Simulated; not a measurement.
# Ta: a trial structure relaxed

Where does Ta go from the start given, simple hexagonal type (P6/mmm, No. 191)?

Computed with an electronic-structure code (DFT PBE, scalar-relativistic, plane waves, PAW, unless a step's input says otherwise).

7 further runs of the same task are left out: 7 set aside as unsound or not needed.

### 1 The starting structure

It takes space group P6/mmm (No. 191, hexagonal). Conventional cell: a = 2.853 Å, b = 2.853 Å, c = 2.666 Å, α = 90.00°, β = 90.00°, γ = 120.00°. Ta (site symmetry 6/mmm) has 8 Ta at 2.67 to 2.85 Å as nearest neighbours.

As a file:

```cif
data_structure
_symmetry_space_group_name_H-M 'P 1'
_symmetry_Int_Tables_number 1
_cell_length_a 2.8530
_cell_length_b 2.8530
_cell_length_c 2.6658
_cell_angle_alpha 90.000
_cell_angle_beta 90.000
_cell_angle_gamma 120.000
_cell_volume 18.79
loop_
_atom_site_label
_atom_site_type_symbol
_atom_site_fract_x
_atom_site_fract_y
_atom_site_fract_z
_atom_site_occupancy
Ta1 Ta 0.00000 0.00000 0.00000 1
```

### 2 A first look at the start

input.yaml

```yaml
crystal:
  lattice:
    - [2.8529996593, 0.0, 0.0]
    - [-1.4264998297, 2.470770182, 0.0]
    - [0.0, 0.0, 2.6657715567]
  atoms:
    - { symbol: Ta, position: [0.0, 0.0, 0.0] }
basis:
  ecutwfc: 420
kpoints:
  mp_grid: { grid: [9, 9, 6] }
hamiltonian:
  xc: pbe
scf:
  occupations: { method: gaussian, width: 0.1 }
  lower_state_search: "off"
output:
  forces: true
  stress: true
  eigenvalues: true
```

Output, cut to the lines that bear on the results:

```text
[...]
SCF converged after 6 iterations
Free energy (F): -9931.529547 eV
[...]
E sigma→0 (E₀):  -9931.528199 eV
Entropy (-TS):   -0.002696 eV (-2.696 meV/atom)
Fermi energy:    18.131769 eV
[...]
--- Forces (eV/Å), atoms counted from 1 ---
  atom   1  Ta     0.00000000    -0.00000000     0.00000000
[...]
--- Stress (GPa, compression-positive) ---
        9.040251      -0.000000       0.000000
       -0.000000       9.040251       0.000000
        0.000000       0.000000      12.331563
  P = ⅓ Tr σ = 10.1374 GPa (101.374 kbar)
--- Band table (eV; the first three rows and the last of 48) ---
  k-point 0: bands = ["-49.3736", "-15.3734", "-15.3734", "-15.1434", "10.1212", "15.1258", "18.5555", "18.5555", "24.6755", "24.6755", "30.3914"]
[...]
```

Wall time 1 s (1 thread of an x86-64 CPU, shared host); peak memory 0.33 GiB.

The probe gives pressure 10.1 GPa, largest force 0.00 eV/Å, gap on this mesh none (metal). Stress or forces are large, so a loose relaxation on a coarse mesh comes first.

### 3 Coarse relaxation

Changes to input.yaml since step 2:

```diff
@@ -20 +20,6 @@
   eigenvalues: true
+relax:
+  adjacent_minimum: "off"
+  f_tol: 0.04
+  max_steps: 70
+  cell: { stress_tol: 0.4 }
```

Output:

```text
Warning: RAYON_NUM_THREADS=1 ignored (pool sized by the plan → 1); use --threads N
Engine: dft, x86_64-unknown-linux-gnu
Pseudopotentials: kind: paw
Pseudopotential: Ta, paw, valence charge 13, recommended cutoff 420 eV (normal), Ta.paw
Functional definition: PBE
  parameter kappa = 0.804
  parameter beta = 0.06672455060314922
  exchange = pbe_x(kappa = kappa, mu = beta*pi^2/3)
  correlation = pbe_c(beta = beta)
Crystal: 1 atoms, lattice volume = 18.791 Å³
Basis set: ecut = 420 eV, 393 PW (Γ), exchange–correlation on 40×40×36 points (8 copies of the dense FFT grid, shifted against one another)
Bands: 11, of which v1, the nominal top of the filled ones, is band 7 counted from 1 (6 counted from 0)
Symmetry: 24 space group operations
Space group: P6/mmm (ITA 191), of the structure as read, at distance tolerance 2.7e-5 Å
k-points: 48 of 486
Non-local potential: Ta, projectors of the file, l = 0: 3, l = 1: 2, l = 2: 2, l = 3: 1
PAW form: soft (Blöchl's): semilocal exchange-correlation on the pseudo side does not see the compensation charge
PAW one-centre angular grid: Ta, 590 points (default); XC on 64 Gauss nodes
Initial density: superposition of atomic densities (neutral atoms: chi_scale 0, normalization atom), corrected by the library's trained network
Initial wavefunctions: pseudopotential atomic-orbital guess
Functional: x = pbe(κ = 0.804, μ = 0.2195149727645171), c = pbe(β = 0.06672455060314922)
SCF iter   1: F=—  HF=-9931.551533 eV  |F-HF|=—  |Δ(HF+E_count)|=         —  Δρ=1.86e-2  dr2=5.67e-2  ethr=1.77e-3  ⟨swp⟩=5.1  Hψ=2987  notcnv=0
preconditioner: auto → none  [metal: Δε(μ)=0.036 eV  Ē_g=7.893 eV  σ=0.100 eV  W_gap=0.20  n_scr=8 (ndim 8)  ℏωp=19.2 eV  f_vac=0.000  D(μ)=0.52/eV (n_scr^D=0)  sad-step TF]
SCF iter   2: F=—  HF=-9931.537964 eV  |F-HF|=—  |Δ(HF+E_count)|=   1.36e-2  Δρ=1.16e-2  dr2=2.27e-2  ethr=4.37e-4  ⟨swp⟩=1.0  Hψ=913  notcnv=0
SCF iter   3: F=—  HF=-9931.529530 eV  |F-HF|=—  |Δ(HF+E_count)|=   8.43e-3  Δρ=8.39e-4  dr2=4.07e-5  ethr=1.75e-4  ⟨swp⟩=2.4  Hψ=798  notcnv=0
SCF iter   4: F=—  HF=-9931.529547 eV  |F-HF|=—  |Δ(HF+E_count)|=   1.72e-5  Δρ=1.18e-4  dr2=1.25e-6  ethr=3.13e-7  ⟨swp⟩=2.2  Hψ=825  notcnv=0
iter 5 did not close the SCF: its close was put off for the readings that it lacked (scf_convergence_deferred on its scf_iter line)
SCF iter   5: F=-9931.529547 eV  HF=-9931.529547 eV  |F-HF|=1.96e-8  |Δ(HF+E_count)|=   2.87e-7  Δρ=2.21e-5  dr2=5.12e-8  ethr=9.61e-9  ⟨swp⟩=2.2  Hψ=768  notcnv=0
SCF iter   6: F=-9931.529547 eV  HF=-9931.529547 eV  |F-HF|=1.68e-9  |Δ(HF+E_count)|=   7.29e-9  Δρ=5.75e-6  dr2=3.28e-9  ethr=3.94e-10  ⟨swp⟩=3.3  Hψ=2008  notcnv=0
SCF 1 converged in 6 iterations: F = -9931.529547 eV  dr2 = 3.28e-9
relax step   1: F+E_penalty+E_count = -9931.52954683 eV  Δ(F+E_penalty+E_count) = +0.000e0 eV  max|allowed force component| = 0.000e0 eV/Å  Δτ_max = 0.0000 Å  P = +10.137 GPa  Ω = 18.791 Å³  (6 SCF iters, dr2 threshold 1.00e-7 eV, accepted)
Crystal: 1 atoms, lattice volume = 21.664 Å³
Basis set: ecut = 420 eV, 405 PW (Γ), exchange–correlation on 40×40×36 points (8 copies of the dense FFT grid, shifted against one another)
Initial density: handed on by an earlier stage of this run
Initial wavefunctions: those handed on with the density
iter 1 solved again at ethr=7.29e-5 eV; its pass at ethr=3.10e-3 eV (dr2=9.47e-3 eV) is discarded
SCF iter   1: F=—  HF=-9931.490403 eV  |F-HF|=—  |Δ(HF+E_count)|=         —  Δρ=6.81e-3  dr2=8.65e-3  ethr=7.29e-5  ⟨swp⟩=1.0  Hψ=3886  notcnv=0
preconditioner: auto → none  [metal: Δε(μ)=0.098 eV  Ē_g=6.850 eV  σ=0.100 eV  W_gap=0.50  n_scr=8 (ndim 8)  ℏωp=17.8 eV  f_vac=0.000  D(μ)=0.82/eV (n_scr^D=8)]
SCF iter   2: F=—  HF=-9931.489027 eV  |F-HF|=—  |Δ(HF+E_count)|=   1.38e-3  Δρ=2.77e-3  dr2=8.03e-4  ethr=6.65e-5  ⟨swp⟩=2.1  Hψ=655  notcnv=0
SCF iter   3: F=—  HF=-9931.489348 eV  |F-HF|=—  |Δ(HF+E_count)|=   3.21e-4  Δρ=7.64e-4  dr2=5.04e-5  ethr=6.18e-6  ⟨swp⟩=1.2  Hψ=561  notcnv=0
SCF iter   4: F=—  HF=-9931.489368 eV  |F-HF|=—  |Δ(HF+E_count)|=   2.02e-5  Δρ=5.86e-5  dr2=4.43e-7  ethr=3.87e-7  ⟨swp⟩=2.1  Hψ=617  notcnv=0
SCF iter   5: F=-9931.489368 eV  HF=-9931.489368 eV  |F-HF|=1.49e-9  |Δ(HF+E_count)|=   2.26e-7  Δρ=9.45e-6  dr2=1.04e-8  ethr=7.69e-10  ⟨swp⟩=5.4  Hψ=2529  notcnv=0
SCF 2 converged in 5 iterations: F = -9931.489368 eV  dr2 = 1.04e-8
relax step   2: F+E_penalty+E_count = -9931.48936819 eV  Δ(F+E_penalty+E_count) = +4.018e-2 eV  max|allowed force component| = 0.000e0 eV/Å  Δτ_max = 0.0000 Å  P = -11.895 GPa  Ω = 21.664 Å³  energy of the carried Pulay correction = -9.122e-4 eV  (5 SCF iters, dr2 threshold 1.00e-7 eV, rejected (line search))
Crystal: 1 atoms, lattice volume = 20.008 Å³
iter 1 solved again at ethr=1.70e-5 eV; its pass at ethr=3.10e-3 eV (dr2=2.21e-3 eV) is discarded
SCF iter   1: F=—  HF=-9931.561415 eV  |F-HF|=—  |Δ(HF+E_count)|=         —  Δρ=3.72e-3  dr2=2.24e-3  ethr=1.70e-5  ⟨swp⟩=1.1  Hψ=3980  notcnv=0
preconditioner: auto → none  [metal: Δε(μ)=0.047 eV  Ē_g=7.404 eV  σ=0.100 eV  W_gap=0.25  n_scr=8 (ndim 8)  ℏωp=18.6 eV  f_vac=0.000  D(μ)=0.81/eV (n_scr^D=8)]
SCF iter   2: F=—  HF=-9931.561045 eV  |F-HF|=—  |Δ(HF+E_count)|=   3.70e-4  Δρ=1.48e-3  dr2=2.01e-4  ethr=1.70e-5  ⟨swp⟩=2.2  Hψ=659  notcnv=0
SCF iter   3: F=—  HF=-9931.561127 eV  |F-HF|=—  |Δ(HF+E_count)|=   8.13e-5  Δρ=3.93e-4  dr2=1.13e-5  ethr=1.55e-6  ⟨swp⟩=1.5  Hψ=584  notcnv=0
SCF iter   4: F=—  HF=-9931.561121 eV  |F-HF|=—  |Δ(HF+E_count)|=   5.76e-6  Δρ=2.68e-5  dr2=8.16e-8  ethr=8.68e-8  ⟨swp⟩=2.0  Hψ=615  notcnv=0
SCF iter   5: F=—  HF=-9931.561120 eV  |F-HF|=—  |Δ(HF+E_count)|=   5.52e-7  Δρ=3.22e-6  dr2=1.26e-9  ethr=6.28e-10  ⟨swp⟩=2.5  Hψ=772  notcnv=0
SCF iter   6: F=-9931.561120 eV  HF=-9931.561120 eV  |F-HF|=2.00e-11  |Δ(HF+E_count)|=  9.09e-11  Δρ=5.02e-7  dr2=1.16e-11  ethr=4.92e-12  ⟨swp⟩=4.1  Hψ=1565  notcnv=0
SCF 3 converged in 6 iterations: F = -9931.561120 eV  dr2 = 1.16e-11
relax step   3: F+E_penalty+E_count = -9931.56112042 eV  Δ(F+E_penalty+E_count) = -3.157e-2 eV  max|allowed force component| = 0.000e0 eV/Å  Δτ_max = 0.0000 Å  P = -1.207 GPa  Ω = 20.008 Å³  energy of the carried Pulay correction = -4.026e-4 eV  (6 SCF iters, accepted)
Crystal: 1 atoms, lattice volume = 19.857 Å³
iter 1 solved again at ethr=2.34e-7 eV; its pass at ethr=3.10e-3 eV (dr2=3.04e-5 eV) is discarded
SCF iter   1: F=—  HF=-9931.561761 eV  |F-HF|=—  |Δ(HF+E_count)|=         —  Δρ=3.76e-4  dr2=2.24e-5  ethr=2.34e-7  ⟨swp⟩=2.1  Hψ=3513  notcnv=0
preconditioner: auto → none  [metal: Δε(μ)=0.062 eV  Ē_g=7.473 eV  σ=0.100 eV  W_gap=0.33  n_scr=8 (ndim 8)  ℏωp=18.6 eV  f_vac=0.000  D(μ)=0.79/eV (n_scr^D=8)]
SCF iter   2: F=—  HF=-9931.561743 eV  |F-HF|=—  |Δ(HF+E_count)|=   1.82e-5  Δρ=1.53e-4  dr2=2.19e-6  ethr=1.72e-7  ⟨swp⟩=2.2  Hψ=659  notcnv=0
SCF iter   3: F=—  HF=-9931.561743 eV  |F-HF|=—  |Δ(HF+E_count)|=   7.64e-7  Δρ=3.73e-5  dr2=1.05e-7  ethr=1.69e-8  ⟨swp⟩=1.8  Hψ=610  notcnv=0
SCF iter   4: F=-9931.561743 eV  HF=-9931.561743 eV  |F-HF|=4.00e-11  |Δ(HF+E_count)|=   8.74e-8  Δρ=3.14e-6  dr2=1.31e-9  ethr=7.69e-10  ⟨swp⟩=4.3  Hψ=1623  notcnv=0
SCF 4 converged in 4 iterations: F = -9931.561743 eV  dr2 = 1.31e-9
relax step   4: F+E_penalty+E_count = -9931.56174350 eV  Δ(F+E_penalty+E_count) = -6.231e-4 eV  max|allowed force component| = 0.000e0 eV/Å  Δτ_max = 0.0000 Å  P = -0.006 GPa  Ω = 19.857 Å³  energy of the carried Pulay correction = -3.541e-4 eV  (4 SCF iters, dr2 threshold 1.00e-7 eV, accepted)
Basis set: ecut = 420 eV, 405 PW (Γ), exchange–correlation on 40×40×40 points (8 copies of the dense FFT grid, shifted against one another)
Initial wavefunctions: pseudopotential atomic-orbital guess (no wavefunctions were taken with the density)
iter 1 solved again at ethr=7.57e-8 eV; its pass at ethr=3.10e-3 eV (dr2=9.84e-6 eV) is discarded
SCF iter   1: F=—  HF=-9931.562117 eV  |F-HF|=—  |Δ(HF+E_count)|=         —  Δρ=4.11e-4  dr2=9.47e-7  ethr=7.57e-8  ⟨swp⟩=3.1  Hψ=4406  notcnv=0
preconditioner: auto → none  [metal: Δε(μ)=0.062 eV  Ē_g=7.474 eV  σ=0.100 eV  W_gap=0.33  n_scr=8 (ndim 8)  ℏωp=18.6 eV  f_vac=0.000  D(μ)=0.80/eV (n_scr^D=8)]
SCF iter   2: F=—  HF=-9931.562173 eV  |F-HF|=—  |Δ(HF+E_count)|=   5.65e-5  Δρ=2.05e-4  dr2=2.27e-7  ethr=7.28e-9  ⟨swp⟩=1.0  Hψ=528  notcnv=0
SCF iter   3: F=-9931.562192 eV  HF=-9931.562192 eV  |F-HF|=3.12e-9  |Δ(HF+E_count)|=   1.88e-5  Δρ=2.87e-6  dr2=1.23e-10  ethr=4.92e-12  ⟨swp⟩=4.6  Hψ=2299  notcnv=0
SCF 5 converged in 3 iterations: F = -9931.562192 eV  dr2 = 1.23e-10
relax step   5: F+E_penalty+E_count = -9931.56219187 eV  Δ(F+E_penalty+E_count) = -4.484e-4 eV  max|allowed force component| = 0.000e0 eV/Å  Δτ_max = 0.0000 Å  P = +0.017 GPa  Ω = 19.857 Å³  stress off target by 3.17e-2 GPa  SCF on the basis re-selected at this cell (its energy is not comparable with the rows above)  (3 SCF iters)
basis re-selected at this cell: Δ(F+E_penalty+E_count) = -4.484e-4 eV, ΔP = +0.024 GPa vs the last step (what re-selecting the basis moved, of the pressure what is left beyond the Pulay correction that the steps carried, after the strain that the cell walked since its last selection, with what the two solves' SCF thresholds leave and, on support functions, any second-order correction that the steps lacked; it is no measure of the basis error at this ecutwfc). The dense FFT grid was sized anew with the basis: this SCF ran on 20×20×20 points, the steps before it on 20×20×18, so part of this shift can come from that change (see relax.cell in the input reference). This SCF's stress stands 3.17e-2 GPa from its target on what of the cell is left free (relax.cell.stress_tol is 4.00e-1 GPa) and its largest allowed force component is 0.00e0 eV/Å (relax.f_tol is 4.00e-2 eV/Å): within both
SCF converged after 3 iterations
Free energy (F): -9931.562192 eV
Harris-Foulkes:  -9931.562192 eV  (|F-HF|=3.12e-9)
Internal energy: -9931.558204 eV  (E = F + TS)
E sigma→0 (E₀):  -9931.560198 eV
Entropy (-TS):   -0.003988 eV (-3.988 meV/atom)
Fermi energy:    17.024665 eV
--- Per-component energies (eV) ---
  E_band       = -129.882209
  E_kinetic    = 364.782833
  E_local      = -629.755263  (includes V_loc(G=0)·N_el)
  E_nonlocal   = 15.167252
  E_hartree    = 217.873907
  E_xc         = -217.721651
  E_vxc        = -203.069475  (∫ρ·V_xc dr)
  E_paw        = -8396.548057  (= ΣΔE_a)
  E_vpaw       = -112.755469  (= ΣTr[D̂ρ^β])
  E_aug_tail   = 0.000139  (compensation charges beyond the density's cutoff)
  E_ewald      = -1285.357366
  E_smearing   = -0.003988  (= −TS)
  E_closure    = 0.000000  (closes the sum)
  Σ components = -9931.562192   (vs F -9931.562192, Δ=0.00e0)
--- Forces (eV/Å), atoms counted from 1 ---
  atom   1  Ta     0.00000000    -0.00000000     0.00000000
  max |Σ_I F_I| component: 1.23e-32 eV/Å
--- Stress (GPa, compression-positive) ---
        0.010380      -0.000000       0.000000
       -0.000000       0.010380       0.000000
        0.000000       0.000000       0.031730
  P = ⅓ Tr σ = 0.0175 GPa (0.175 kbar)
--- Band table (eV; the first three rows and the last of 48) ---
  k-point 0: bands = ["-50.6020", "-16.6598", "-16.6598", "-16.4678", "9.2250", "14.2205", "17.4681", "17.4681", "23.1079", "23.1079", "29.1702"]
  k-point 1: bands = ["-50.5792", "-16.7983", "-16.6323", "-16.6323", "9.9791", "15.0557", "17.6670", "17.6670", "21.9515", "21.9515", "28.2886"]
  k-point 2: bands = ["-50.5332", "-17.4183", "-16.5768", "-16.5768", "11.5990", "16.5290", "18.0989", "18.0989", "20.2232", "20.2232", "26.3343"]
  k-point 47: bands = ["-50.4166", "-17.5015", "-17.2324", "-17.2324", "14.5190", "14.5190", "17.7673", "17.7673", "23.7999", "26.0557", "30.7363"]
--- Relaxed structure (4 steps of the walk, 3 accepted, 1 SCFs on fresh bases) ---
  F+E_penalty+E_count = -9931.56219187 eV   max|allowed force component| = 0.000e0 eV/Å   (the final SCF, on the basis selected at the relaxed cell)
  cell:  # Å, volume = 19.8574 Å³
    - [2.9015945648770245, 2.935927980218975e-11, 2.1873201140680415e-33]
    - [-1.450797282463938, 2.512854604651678, -1.5709576406743348e-33]
    - [2.3012609773082906e-33, -5.149674914256314e-34, 2.7234497305949126]
  atoms:
    - { symbol: Ta, position: [0.0, 0.0, 0.0] }
```

It took 5 s on 1 thread of an x86-64 CPU, shared host; peak memory 0.31 GiB.

Step by step:

| step | E - E(step 1) (eV/cell) | largest force component (eV/Å) | pressure (GPa) | volume (Å³) |
| --- | --- | --- | --- | --- |
| 1 | 0.0000 | 0.0000 | 10.14 | 18.79 |
| 2 | 0.0402 | 0.0000 | -11.89 | 21.66 |
| 3 | -0.0316 | 0.0000 | -1.21 | 20.01 |
| 4 | -0.0322 | 0.0000 | -0.01 | 19.86 |
| 5 | -0.0326 | 0.0000 | 0.02 | 19.86 |

Step 1 is the start. Step 5 repeats the geometry before it on a plane-wave basis chosen anew for that cell, so its energy need not be comparable with the rows above. The walk judges its steps with a correction for the finite basis (Pulay term) that this column leaves out, so accepted steps can climb here and lower ones be refused.

|  | before | after | change |
| --- | --- | --- | --- |
| a (Å) | 2.853 | 2.902 | +1.7 % |
| b (Å) | 2.853 | 2.902 | +1.7 % |
| c (Å) | 2.666 | 2.723 | +2.2 % |
| volume (Å³/atom) | 18.79 | 19.86 | +5.7 % |
| shortest distance (Å) | 2.666 | 2.723 | +2.2 % |
| space group (0.01 Å) | P6/mmm | P6/mmm | same |

The run keeps the 24 symmetry operations of the start, so it could not have lowered the symmetry.

(Part 1 of 2 ends here.)
